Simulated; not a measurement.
# Rb3Ru: from a guess to a relaxed structure, part 2 of 4

Where does this trial cell of Rb3Ru go when cell and atoms are let free?

DFT PBE, scalar-relativistic, plane waves, PAW. The steps go on from the part before.

**4. Coarse relaxation, continued**

The end of the coarse run is made exact in the group found at a tolerance of 0.06 Å and reduced to its primitive cell.

The input, input.yaml:

```yaml
crystal:
  lattice:
    - [7.4540343985, 0.0, 0.0]
    - [-3.7270171992, 6.4553831498, 0.0]
    - [0.0, 0.0, 3.3656570594]
  atoms:
    - { symbol: Rb, position: [0.5, 0.0, 0.0] }
    - { symbol: Rb, position: [0.0, 0.5, 0.0] }
    - { symbol: Rb, position: [0.5, 0.5, 0.0] }
    - { symbol: Ru, position: [0.0, 0.0, 0.0] }
basis:
  ecutwfc: 420
kpoints:
  mp_grid: { grid: [3, 3, 6] }
hamiltonian:
  xc: pbe
scf:
  occupations: { method: gaussian, width: 0.1 }
  lower_state_search: "off"
output:
  forces: true
  stress: true
  eigenvalues: true
relax:
  adjacent_minimum: "off"
  f_tol: 0.04
  max_steps: 70
  cell: { stress_tol: 0.4 }
```

Run with:

```
> dft run input.yaml --threads 1 --pin off --max-ram 2048MiB --backend cpu --events-out ev --progress --plain --runs-dir out
```

Standard output, cut to the lines that bear on the results:

```text
Warning: RAYON_NUM_THREADS=1 ignored (pool sized by the plan → 1); use --threads N
[...]
Pseudopotentials: kind: paw
Pseudopotential: Rb, paw, valence charge 9, recommended cutoff 420 eV (normal), Rb.paw
Pseudopotential: Ru, paw, valence charge 16, recommended cutoff 420 eV (normal), Ru.paw
Functional definition: PBE
[...]
Crystal: 4 atoms, lattice volume = 161.951 Å³
[...]
  cell:  # Å, volume = 173.3771 Å³
    - [7.624449957827074, -2.9527449312401394e-11, 0.0]
    - [-3.8122249788879654, 6.602967353376202, 0.0]
    - [0.0, 0.0, 3.443848307639485]
  atoms:
    - { symbol: Rb, position: [0.5, 0.0, 0.0] }
    - { symbol: Rb, position: [-2.7755575615628914e-17, 0.49999999999999994, 0.0] }
    - { symbol: Rb, position: [0.5, 0.49999999999999994, 0.0] }
    - { symbol: Ru, position: [1.2512209729758856e-35, -5.438576940549158e-37, 0.0] }
```

Run time: 14 s. Hardware: 1 thread of Arm Neoverse V1, shared host; peak memory 0.4 GiB.

Relaxation path:

```
step  E - E(step 1) (eV/cell)  largest force component (eV/Å)  pressure (GPa)  volume (Å³)
   1                   0.0000                          0.0000            0.64       161.95
   2                  -0.0112                          0.0000            0.44       165.30
   3                  -0.0226                          0.0000            0.04       173.38
   4                  -0.0229                          0.0000            0.04       173.38
```

Step 1 is the start. Step 4 repeats the geometry before it on a plane-wave basis chosen anew for that cell, so its energy need not be comparable with the rows above.

|  | before | after | change |
| --- | --- | --- | --- |
| a (Å) | 7.454 | 7.624 | +2.3 % |
| b (Å) | 7.454 | 7.624 | +2.3 % |
| c (Å) | 3.366 | 3.444 | +2.3 % |
| volume (Å³/atom) | 40.49 | 43.34 | +7.1 % |
| shortest distance (Å) | 3.366 | 3.444 | +2.3 % |
| space group (0.01 Å) | P6/mmm | P6/mmm | same |

Forces and stress were held to the start's 24 operations: a distortion of lower symmetry was not tested.

**5. Spin check on a coarse mesh**

The input, input.yaml:

```yaml
crystal:
  lattice:
    - [7.6244499578, 0.0, 0.0]
    - [-3.8122249789, 6.6029673534, 0.0]
    - [0.0, 0.0, 3.4438483076]
  atoms:
    - { symbol: Rb, position: [0.5, 0.0, 0.0] }
    - { symbol: Rb, position: [0.0, 0.5, 0.0] }
    - { symbol: Rb, position: [0.5, 0.5, 0.0] }
    - { symbol: Ru, position: [0.0, 0.0, 0.0], spin: 1.0 }
basis:
  ecutwfc: 420
kpoints:
  mp_grid: { grid: [3, 3, 6] }
hamiltonian:
  xc: pbe
scf:
  occupations: { method: gaussian, width: 0.1 }
  lower_state_search: "off"
output:
  forces: true
  stress: true
  eigenvalues: true
  populations: true
magnetization:
  spin_polarized: true
```

Run with:

```
> dft run input.yaml --threads 1 --pin off --max-ram 2048MiB --backend cpu --events-out ev --progress --plain --runs-dir out
```

Standard output, cut to the lines that bear on the results:

```text
[...]
SCF converged after 15 iterations
Magnetization: 1.9188 μB (22.4594 up, 20.5406 down)
Absolute magnetization: 2.6589 μB (∫|ρ↑−ρ↓|, with the PAW one-centre terms)
Spin contamination: 0.2141 ħ² per cell (⟨S²⟩ above its minimum at these occupations)
[...]
        0.000000       0.702549       0.000000
        0.000000       0.000000       0.850413
  P = ⅓ Tr σ = 0.7518 GPa (7.518 kbar)
--- Band table (eV; the first three rows and the last of 24) ---
[... band rows left out ...]
[...]
--- Löwdin populations: 4 sites ---
  site symbol       q [e]    m [muB]
     0     Rb      8.6475    -0.0828
     1     Rb      8.6475    -0.0828
     2     Rb      8.6475    -0.0828
     3     Ru     16.6653     2.2893
  spilling = 0.009121 (of n_electrons = 43.000000)
```

Wall time 11 s (1 thread of Arm Neoverse V1, shared host); peak memory 0.44 GiB.

Per atom:

```tsv
atom	moment in the atom's sphere (μB)	Löwdin electrons
Rb1	-0.03	8.65
Rb2	-0.03	8.65
Rb3	-0.03	8.65
Ru4	2.21	16.67
```

The Löwdin counts miss 0.39 of the 43 electrons, which the atomic orbitals do not span, so they are no charges.

The same cell is solved with trial moments on Ru. The largest site moment that stays is 2.21 μB and the cell's total 1.92 μB. The workflow keeps spin only above 0.25 μB on a site, so spin is kept from here on.

**6. Relaxation on the finer mesh**

The end of the coarse run is made exact in the group found at a tolerance of 0.06 Å and reduced to its primitive cell.

The input, input.yaml:

```yaml
crystal:
  lattice:
    - [7.6244499578, 0.0, 0.0]
    - [-3.8122249789, 6.6029673534, 0.0]
    - [0.0, 0.0, 3.4438483076]
  atoms:
    - { symbol: Rb, position: [0.5, 0.0, 0.0] }
    - { symbol: Rb, position: [0.0, 0.5, 0.0] }
    - { symbol: Rb, position: [0.5, 0.5, 0.0] }
    - { symbol: Ru, position: [0.0, 0.0, 0.0], spin: 2.43 }
basis:
  ecutwfc: 420
kpoints:
  mp_grid: { grid: [6, 6, 14] }
hamiltonian:
  xc: pbe
scf:
  occupations: { method: gaussian, width: 0.1 }
output:
  forces: true
  stress: true
  eigenvalues: true
  populations: true
  write_density: true
  write_potential: true
  elf: true
  volumetric_format: npy
magnetization:
  spin_polarized: true
relax:
  adjacent_minimum: "off"
  f_tol: 0.01
  max_steps: 80
  cell: { stress_tol: 0.05 }
```

Run with:

```
> dft run input.yaml --threads 1 --pin off --max-ram 2048MiB --backend cpu --events-out ev --progress --plain --runs-dir out
```

Standard output:

```text
Warning: RAYON_NUM_THREADS=1 ignored (pool sized by the plan → 1); use --threads N
[... 9 set-up lines as earlier in the session ...]
Crystal: 4 atoms, lattice volume = 173.377 Å³
Basis set: ecut = 420 eV, 3353 PW (Γ), exchange–correlation on 108×108×48 points (8 copies of the dense FFT grid, shifted against one another)
Bands: 28, of which v1, the nominal top of the filled ones, is band 22 counted from 1 (21 counted from 0)
[... 1 set-up line as earlier in the session ...]
Space group: P6/mmm (ITA 191), of the structure as read, at distance tolerance 5.6e-5 Å
Magnetic group: BNS 191.233 (UNI 1463), of the structure as read, at distance tolerance 5.6e-5 Å
k-points: 56 of 504
[... 5 set-up lines as earlier in the session ...]
Initial density: superposition of atomic densities (chi_scale 0.1, normalization cell, long waves kept (reshape's long-wave potential 0.02 eV rms))
Starting moments: Σ|m| = 2.43 μB on 1 of 4 sites
[... 2 set-up lines as earlier in the session ...]
SCF iter   1: F=—  HF=-15672.285110 eV  |F-HF|=—  |Δ(HF+E_count)|=         —  Δρ=6.05e-2 (↑6.05e-2 ↓4.71e-2)  dr2=5.92e1  dr2_m=1.12e-1  M=2.620 μB ∫|m|=2.687 μB  β_m=0.30  ethr=3.10e-3  ⟨swp⟩=7.9  Hψ=15894  notcnv=0
Mixer restart at iter 1: flushing history
preconditioner: auto → Kerker (q_TF=auto, 2.163 Å⁻¹)  [metal: Δε(μ)=0.006 eV  Ē_g=10.604 eV  σ=0.100 eV  W_gap=0.04  n_scr=32 (ndim 8)  ℏωp=15.2 eV  f_vac=0.000  D(μ)=4.10/eV (n_scr^D=32)]
spin=Collinear: Kerker preconditioning applied to the charge; magnetization (m = ρ↑ − ρ↓) channel mixes plain (no charge-response kernel on spin).
SCF iter   2: F=—  HF=-15675.762673 eV  |F-HF|=—  |Δ(HF+E_count)|=    3.48e0  Δρ=1.97e-2 (↑9.05e-3 ↓1.97e-2)  dr2=5.92e0  dr2_m=7.61e-2  M=2.634 μB ∫|m|=2.887 μB  β_m=0.35  ethr=3.10e-3  ⟨swp⟩=3.9  Hψ=8355  notcnv=0  defer=124
SCF iter   3: F=—  HF=-15675.092129 eV  |F-HF|=—  |Δ(HF+E_count)|=   6.71e-1  Δρ=8.18e-3 (↑8.18e-3 ↓6.79e-3)  dr2=7.95e-1  dr2_m=2.46e-2  M=2.364 μB ∫|m|=2.811 μB  β_m=0.55  ethr=3.10e-3  ⟨swp⟩=3.3  Hψ=5352  notcnv=0  defer=108
SCF iter   4: F=—  HF=-15675.188711 eV  |F-HF|=—  |Δ(HF+E_count)|=   9.66e-2  Δρ=6.04e-3 (↑3.18e-3 ↓6.04e-3)  dr2=2.87e-1  dr2_m=7.09e-3  M=1.968 μB ∫|m|=2.640 μB  β_m=0.69  ethr=1.85e-3  ⟨swp⟩=3.6  Hψ=5765  notcnv=0  defer=90
SCF iter   5: F=—  HF=-15675.369086 eV  |F-HF|=—  |Δ(HF+E_count)|=         —  Δρ=6.84e-3 (↑1.48e-3 ↓6.84e-3)  dr2=2.88e-1  dr2_m=1.59e-2  M=1.801 μB ∫|m|=2.485 μB  β_m=0.69  ethr=6.68e-4  ⟨swp⟩=2.2  Hψ=4209  notcnv=0  defer=91
Mixer restart at iter 5: flushing history
SCF iter   6: F=—  HF=-15675.439172 eV  |F-HF|=—  |Δ(HF+E_count)|=   7.01e-2  Δρ=2.39e-3 (↑2.39e-3 ↓1.61e-3)  dr2=3.82e-2  dr2_m=2.09e-3  M=1.796 μB ∫|m|=2.524 μB  β_m=0.70  ethr=6.68e-4  ⟨swp⟩=2.6  Hψ=4837  notcnv=0  defer=111
SCF iter   7: F=—  HF=-15675.426731 eV  |F-HF|=—  |Δ(HF+E_count)|=   1.24e-2  Δρ=8.78e-4 (↑6.38e-4 ↓8.78e-4)  dr2=2.05e-2  dr2_m=2.10e-4  M=1.791 μB ∫|m|=2.540 μB  β_m=0.80  ethr=8.89e-5  ⟨swp⟩=2.1  Hψ=5972  notcnv=0  defer=111
SCF iter   8: F=—  HF=-15675.423488 eV  |F-HF|=—  |Δ(HF+E_count)|=   3.24e-3  Δρ=1.26e-3 (↑2.49e-4 ↓1.26e-3)  dr2=5.30e-3  dr2_m=7.27e-4  M=1.808 μB ∫|m|=2.620 μB  β_m=0.90  ethr=4.78e-5  ⟨swp⟩=2.0  Hψ=3747  notcnv=0  defer=111
SCF iter   9: F=—  HF=-15675.425509 eV  |F-HF|=—  |Δ(HF+E_count)|=   2.02e-3  Δρ=3.65e-4 (↑1.82e-4 ↓3.65e-4)  dr2=2.25e-4  dr2_m=9.75e-5  M=1.792 μB ∫|m|=2.633 μB  β_m=0.95  ethr=1.23e-5  ⟨swp⟩=2.0  Hψ=3914  notcnv=0  defer=111
SCF iter  10: F=—  HF=-15675.426037 eV  |F-HF|=—  |Δ(HF+E_count)|=   5.28e-4  Δρ=1.58e-4 (↑7.03e-5 ↓1.58e-4)  dr2=4.08e-5  dr2_m=1.79e-5  M=1.782 μB ∫|m|=2.656 μB  β_m=0.97  ethr=5.23e-7  ⟨swp⟩=2.2  Hψ=4712  notcnv=0  defer=111
SCF iter  11: F=—  HF=-15675.426154 eV  |F-HF|=—  |Δ(HF+E_count)|=   1.17e-4  Δρ=6.56e-5 (↑1.60e-5 ↓6.56e-5)  dr2=2.10e-5  dr2_m=2.27e-6  M=1.775 μB ∫|m|=2.670 μB  β_m=0.99  ethr=9.49e-8  ⟨swp⟩=2.4  Hψ=5279  notcnv=0  defer=111
SCF iter  12: F=—  HF=-15675.426179 eV  |F-HF|=—  |Δ(HF+E_count)|=   2.57e-5  Δρ=3.02e-5 (↑5.40e-6 ↓3.02e-5)  dr2=6.29e-6  dr2_m=3.08e-7  M=1.770 μB ∫|m|=2.676 μB  β_m=0.99  ethr=4.89e-8  ⟨swp⟩=2.2  Hψ=4852  notcnv=0  defer=111
SCF iter  13: F=—  HF=-15675.426180 eV  |F-HF|=—  |Δ(HF+E_count)|=   1.00e-6  Δρ=8.43e-6 (↑2.39e-6 ↓8.43e-6)  dr2=5.10e-7  dr2_m=2.59e-8  M=1.767 μB ∫|m|=2.677 μB  β_m=1.00  ethr=1.46e-8  ⟨swp⟩=2.1  Hψ=4380  notcnv=0  defer=112
SCF iter  14: F=—  HF=-15675.426181 eV  |F-HF|=—  |Δ(HF+E_count)|=   1.41e-7  Δρ=2.25e-6 (↑9.05e-7 ↓2.25e-6)  dr2=1.36e-8  dr2_m=2.33e-9  M=1.768 μB ∫|m|=2.677 μB  β_m=1.00  ethr=1.19e-9  ⟨swp⟩=2.0  Hψ=4245  notcnv=0  defer=112
iter 15 did not close the SCF: its close was put off until two iterations running show no level that it waits for move by more than its bar (scf_convergence_deferred on its scf_iter line)
SCF iter  15: F=-15675.426181 eV  HF=-15675.426181 eV  |F-HF|=1.60e-9  |Δ(HF+E_count)|=   7.29e-9  Δρ=1.02e-6 (↑3.49e-7 ↓1.02e-6)  dr2=3.25e-9  dr2_m=5.42e-10  M=1.768 μB ∫|m|=2.677 μB  β_m=1.00  ethr=3.17e-11  ⟨swp⟩=12.3  Hψ=22567  notcnv=0
iter 16 did not close the SCF: its close was put off until two iterations running show no level that it waits for move by more than its bar (scf_convergence_deferred on its scf_iter line)
SCF iter  16: F=-15675.426181 eV  HF=-15675.426181 eV  |F-HF|=7.28e-12  |Δ(HF+E_count)|=   1.72e-9  Δρ=1.86e-7 (↑9.09e-8 ↓1.86e-7)  dr2=1.25e-10  dr2_m=1.64e-11  M=1.768 μB ∫|m|=2.677 μB  β_m=1.00  ethr=7.56e-12  ⟨swp⟩=5.3  Hψ=16391  notcnv=0
SCF iter  17: F=-15675.426181 eV  HF=-15675.426181 eV  |F-HF|=2.91e-11  |Δ(HF+E_count)|=  1.93e-10  Δρ=7.62e-8 (↑2.36e-8 ↓7.62e-8)  dr2=3.60e-11  dr2_m=2.37e-12  M=1.768 μB ∫|m|=2.677 μB  ethr=1.00e-12  ⟨swp⟩=4.9  Hψ=15290  notcnv=0
SCF 1 converged in 17 iterations: F = -15675.426181 eV  dr2 = 3.60e-11
relax step   1: F+E_penalty+E_count = -15675.42618056 eV  Δ(F+E_penalty+E_count) = +0.000e0 eV  max|allowed force component| = 1.367e-29 eV/Å  Δτ_max = 0.0000 Å  P = +0.714 GPa  Ω = 173.377 Å³  (17 SCF iters, accepted)
[... 17 lines left out ...]
relax step   2: F+E_penalty+E_count = -15675.44251726 eV  Δ(F+E_penalty+E_count) = -1.634e-2 eV  max|allowed force component| = 1.709e-30 eV/Å  Δτ_max = 0.0000 Å  P = +0.548 GPa  Ω = 177.526 Å³  energy of the carried Pulay correction = -1.477e-4 eV  (8 SCF iters, dr2 threshold 4.00e-7 eV, accepted)
[... 17 lines left out ...]
relax step   3: F+E_penalty+E_count = -15675.47135819 eV  Δ(F+E_penalty+E_count) = -2.884e-2 eV  max|allowed force component| = 1.709e-30 eV/Å  Δτ_max = 0.0000 Å  P = +0.076 GPa  Ω = 192.868 Å³  energy of the carried Pulay correction = -6.654e-4 eV  (10 SCF iters, dr2 threshold 4.00e-7 eV, accepted)
[... 16 lines left out ...]
relax step   4: F+E_penalty+E_count = -15675.47203491 eV  Δ(F+E_penalty+E_count) = -6.767e-4 eV  max|allowed force component| = 2.892e-30 eV/Å  Δτ_max = 0.0000 Å  P = -0.001 GPa  Ω = 195.892 Å³  energy of the carried Pulay correction = -7.640e-4 eV  (9 SCF iters, dr2 threshold 3.04e-8 eV, accepted)
[... 17 lines left out ...]
relax step   5: F+E_penalty+E_count = -15675.47283151 eV  Δ(F+E_penalty+E_count) = -7.966e-4 eV  max|allowed force component| = 3.681e-30 eV/Å  Δτ_max = 0.0000 Å  P = +0.003 GPa  Ω = 195.892 Å³  stress off target by 7.86e-3 GPa  SCF on the basis re-selected at this cell (its energy is not comparable with the rows above)  (11 SCF iters)
basis re-selected at this cell: Δ(F+E_penalty+E_count) = -7.966e-4 eV, ΔP = +0.005 GPa vs the last step (what re-selecting the basis moved, of the pressure what is left beyond the Pulay correction that the steps carried, after the strain that the cell walked since its last selection, with what the two solves' SCF thresholds leave and, on support functions, any second-order correction that the steps lacked; it is no measure of the basis error at this ecutwfc). The dense FFT grid was sized anew with the basis: this SCF ran on 54×54×25 points, the steps before it on 54×54×24, so part of this shift can come from that change (see relax.cell in the input reference). This SCF's stress stands 7.86e-3 GPa from its target on what of the cell is left free (relax.cell.stress_tol is 5.00e-2 GPa) and its largest allowed force component is 3.68e-30 eV/Å (relax.f_tol is 1.00e-2 eV/Å): within both
SCF converged after 11 iterations
Magnetization: 1.9624 μB (22.4812 up, 20.5188 down)
Absolute magnetization: 2.7000 μB (∫|ρ↑−ρ↓|, with the PAW one-centre terms)
Spin contamination: 0.2517 ħ² per cell (⟨S²⟩ above its minimum at these occupations)
Per-site moments (μB) at R_I (Å): [(-0.02864670427895415, 1.4964703464557036), (-0.02864670427895497, 1.4964703464557036), (-0.02864670427895546, 1.4964703464557036), (2.2850129432938577, 1.4964703464557036)]
Free energy (F): -15675.472832 eV
Harris-Foulkes:  -15675.472832 eV  (|F-HF|=1.82e-12)
Internal energy: -15675.432862 eV  (E = F + TS)
E sigma→0 (E₀):  -15675.452847 eV
Entropy (-TS):   -0.039970 eV (-9.992 meV/atom)
Fermi energy:    4.955324 eV
--- Per-component energies (eV) ---
  E_band       = -597.843710
  E_kinetic    = 1087.560279
  E_local      = -4552.164690  (includes V_loc(G=0)·N_el)
  E_nonlocal   = 871.565645
  E_hartree    = 1486.534465
  E_xc         = -575.618937
  E_vxc        = -640.754397  (∫ρ·V_xc dr)
  E_paw        = -11317.869266  (= ΣΔE_a)
  E_vpaw       = -337.119429  (= ΣTr[D̂ρ^β])
  E_aug_tail   = -0.000182  (compensation charges beyond the density's cutoff)
  E_ewald      = -2675.440177
  E_smearing   = -0.039970  (= −TS)
  E_closure    = 0.000000  (closes the sum)
  Σ components = -15675.472832   (vs F -15675.472832, Δ=0.00e0)
--- Forces (eV/Å), atoms counted from 1 ---
  atom   1  Rb    -0.00000000    -0.00000000    -0.00000000
  atom   2  Rb     0.00000000    -0.00000000     0.00000000
  atom   3  Rb     0.00000000     0.00000000    -0.00000000
  atom   4  Ru     0.00000000     0.00000000    -0.00000000
  max |Σ_I F_I| component: 2.99e-30 eV/Å
--- Stress (GPa, compression-positive) ---
        0.007863       0.000000       0.000000
        0.000000       0.007863       0.000000
        0.000000       0.000000      -0.005633
  P = ⅓ Tr σ = 0.0034 GPa (0.034 kbar)
--- Band table (eV; the first three rows and the last of 112) ---
  k-point 0 ↑: bands = ["-67.4273", "-37.5274", "-37.4701", "-37.4701", "-23.9596", "-23.9114", "-23.9114", "-8.5199", "-8.1299", "-8.1299", "-7.8132", "-7.8132", "-7.7521", "-7.7001", "-7.6426", "-7.6426", "2.2038", "3.2596", "3.4548", "3.4548", "3.9050", "3.9050", "4.2418", "6.1543", "6.1543", "6.3451", "6.3451", "6.5099"]
[... 3 lines left out ...]
--- Relaxed structure (4 steps of the walk, 4 accepted, 1 SCFs on fresh bases) ---
  F+E_penalty+E_count = -15675.47283151 eV   max|allowed force component| = 3.681e-30 eV/Å   (the final SCF, on the basis selected at the relaxed cell)
  cell:  # Å, volume = 195.8922 Å³
    - [7.896255302209185, 0.0, 0.0]
    - [-3.9481276511045924, 6.838357686480724, 0.0]
    - [0.0, 0.0, 3.6278069004986753]
  atoms:
    - { symbol: Rb, position: [0.5, -4.747337726262406e-36, 0.0] }
    - { symbol: Rb, position: [0.0, 0.5, 0.0] }
    - { symbol: Rb, position: [0.5, 0.5, 0.0] }
    - { symbol: Ru, position: [-4.415751201433594e-36, 1.4849672407748808e-35, 0.0] }
--- Löwdin populations: 4 sites ---
  site symbol       q [e]    m [muB]
     0     Rb      8.6972    -0.0945
     1     Rb      8.6972    -0.0945
     2     Rb      8.6972    -0.0945
     3     Ru     16.6086     2.3415
  spilling = 0.006973 (of n_electrons = 43.000000)
```

Wall time 3.5 min (1 thread of Arm Neoverse V1, shared host); peak memory 0.73 GiB.

Relaxation path:

| step | energy from step 1 (eV/cell) | largest force component (eV/Å) | pressure (GPa) | volume (Å³) |
| --- | --- | --- | --- | --- |
| 1 | 0.0000 | 0.0000 | 0.71 | 173.38 |
| 2 | -0.0163 | 0.0000 | 0.55 | 177.53 |
| 3 | -0.0452 | 0.0000 | 0.08 | 192.87 |
| 4 | -0.0459 | 0.0000 | 0.00 | 195.89 |
| 5 | -0.0467 | 0.0000 | 0.00 | 195.89 |

Step 1 is the start. Step 5 repeats the geometry before it on a plane-wave basis chosen anew for that cell, so its energy need not be comparable with the rows above.

|  | before | after | change |
| --- | --- | --- | --- |
| a (Å) | 7.624 | 7.896 | +3.6 % |
| b (Å) | 7.624 | 7.896 | +3.6 % |
| c (Å) | 3.444 | 3.628 | +5.3 % |
| volume (Å³/atom) | 43.34 | 48.97 | +13.0 % |
| shortest distance (Å) | 3.444 | 3.628 | +5.3 % |
| space group (0.01 Å) | P6/mmm | P6/mmm | same |

Forces and stress were held to the start's 24 operations: a distortion of lower symmetry was not tested.

By site:

```tsv
atom	moment in the atom's sphere (μB)	Löwdin electrons
Rb1	-0.03	8.70
Rb2	-0.03	8.70
Rb3	-0.03	8.70
Ru4	2.29	16.61
```

The Löwdin counts miss 0.30 of the 43 electrons, which the atomic orbitals do not span, so they are no charges.

Density in a lattice plane of the grid's cell (edges 7.90 and 7.90 Å, at 0.000 of the third edge), which holds Rb and Ru.

Ten even steps from '0' (0.03 e/Å³) to '9' (10.16 e/Å³):
```
841000000011110000000158
200000000011100000000123
000000000000000000000000
000000000000000000000000
000000000000000000000000
000000000000000000000000
000000000000000000000000
111000000000111000000000
211000000001111000000001
011000000011011000000011
210000000011110000000011
100000000011100000000011
000000000000000000000000
000000000000000000000000
000000000000000000000000
000000000000000000000000
000000000000000000000000
232100000000111000000000
885100000001111000000014
983000000011011000000038
```
Columns run along the first of these edges and rows up along the second, over one cell in 24 and 20 even steps from the bottom left corner. Atoms in the plane (fractional): Rb at (0.50, 1.00), Rb at (1.00, 0.50), Rb at (0.50, 0.50), Ru at (1.00, 0.00).

ELF in the same plane.

Ten even steps from '0' (0.01) to '9' (0.87):
```
675332016995599500233576
643331027999995002333567
333320015898730013333333
332100001332000012333333
100000000000000000123332
012210001100023210012210
689852011013789851001002
999972000159999972000059
558972001699559971001699
049940004994049940004994
599610017995599610027985
995000027999995100027999
620010015898731011025898
001221001232000110001221
123332100000000000000000
333333321000023310000123
333333331003789851002333
676533320059999972013334
667533200599559961023357
157433103994049930133475
```
Columns run along the first of these edges and rows up along the second, over one cell in 24 and 20 even steps from the bottom left corner. Atoms in the plane (fractional): Rb at (0.50, 1.00), Rb at (1.00, 0.50), Rb at (0.50, 0.50), Ru at (1.00, 0.00).

Both are smooth fields of the valence electrons: close to the nuclei they are not physical.

Spin density (up less down) in a lattice plane of the grid's cell (edges 7.90 and 7.90 Å, at 0.000 of the third edge), which holds Rb and Ru.

Ten even steps from ' ' (0.00 e/Å³) to '@' (1.20 e/Å³):
```
++--..                                    ..==++
::..                                      ..::--
                                                
                                                
                                                
                                                
                                                
                                                
                                                
                                                
                                                
                                                
                                                
                                                
                                                
                                                
                                                
::--::..                                      ..
++++==..                                    ..--
@@**--..                                  ..--**
```
Columns run along the first of these edges and rows up along the second, over one cell in 24 and 20 even steps from the bottom left corner. Atoms in the plane (fractional): Rb at (0.50, 1.00), Rb at (1.00, 0.50), Rb at (0.50, 0.50), Ru at (1.00, 0.00).

Maxima of ELF outside the ion cores: 0.63 between the atoms, 2.8 Å from Rb.

[end of part 2 of 4]
